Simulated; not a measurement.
# CH7AlOSi: the cost of one run

Method: the settings change from run to run; program: unnamed code, Gaussian basis.

**1. The molecule**

The structure was relaxed beforehand with PBE0-D4 in a triple-zeta def2 set.

11 atoms, charge 0, spin multiplicity 1.

Atoms are counted from 1 here; the program's logs count them from 0.

Bond lengths: O1–C2 1.471 Å, O1–Al4 1.997 Å, O1–H5 0.962 Å, C2–Si3 1.938 Å, C2–H6 1.092 Å, C2–H7 1.091 Å, Si3–Al4 2.461 Å, Si3–H8 1.491 Å, Si3–H9 1.491 Å, Al4–H10 1.596 Å, Al4–H11 1.592 Å. Angles: C2–O1–Al4 107.5°, C2–O1–H5 113.5°, Al4–O1–H5 130.0°, O1–C2–Si3 100.5°, O1–C2–H6 108.8°, O1–C2–H7 108.1°, Si3–C2–H6 112.4°, Si3–C2–H7 116.8°, H6–C2–H7 109.6°, C2–Si3–Al4 78.5°, C2–Si3–H8 108.2°, C2–Si3–H9 107.6°, Al4–Si3–H8 123.7°, Al4–Si3–H9 124.6°, H8–Si3–H9 106.9°, O1–Al4–Si3 71.7°, O1–Al4–H10 104.5°, O1–Al4–H11 106.3° and more.

**2. revPBE/aug-cc-pVTZ**

Options: charge +1, multiplicity 2, restricted open-shell orbitals, D3(BJ) with three-body dispersion.

Input file in.yaml:

```yaml
crystal:
  periodic: [false, false, false]
  atoms:
    - {symbol: O, position_ang: [-0.479483, 0.722021, -0.857541]}
    - {symbol: C, position_ang: [-0.614224, 0.798762, 0.604973]}
    - {symbol: Si, position_ang: [0.199273, -0.882598, 1.122043]}
    - {symbol: Al, position_ang: [0.784792, -0.768644, -1.265865]}
    - {symbol: H, position_ang: [-0.600413, 1.568920, -1.298348]}
    - {symbol: H, position_ang: [-0.050706, 1.662260, 0.964638]}
    - {symbol: H, position_ang: [-1.671530, 0.927218, 0.841222]}
    - {symbol: H, position_ang: [-0.868816, -1.766932, 1.670501]}
    - {symbol: H, position_ang: [1.145343, -0.601930, 2.239518]}
    - {symbol: H, position_ang: [2.153737, -0.038853, -1.642449]}
    - {symbol: H, position_ang: [0.067527, -1.677222, -2.358092]}
basis:
  gaussian: {orbitals: aug-cc-pVTZ}
total_charge: 1
magnetization: {spin_polarized: false, initial_magnetization: 1}
hamiltonian: {xc: {name: revPBE}, dispersion: d3bjatm}
output: {forces: true}
```

On the command line:

```bash
> dft run in.yaml --threads 2 --pin off --events-out ev --progress --plain --max-ram 4352MiB
```

What time and memory should one allow on 2 threads of Arm Neoverse V1, shared host?

About 42 s, with a peak of 1.1 GiB.
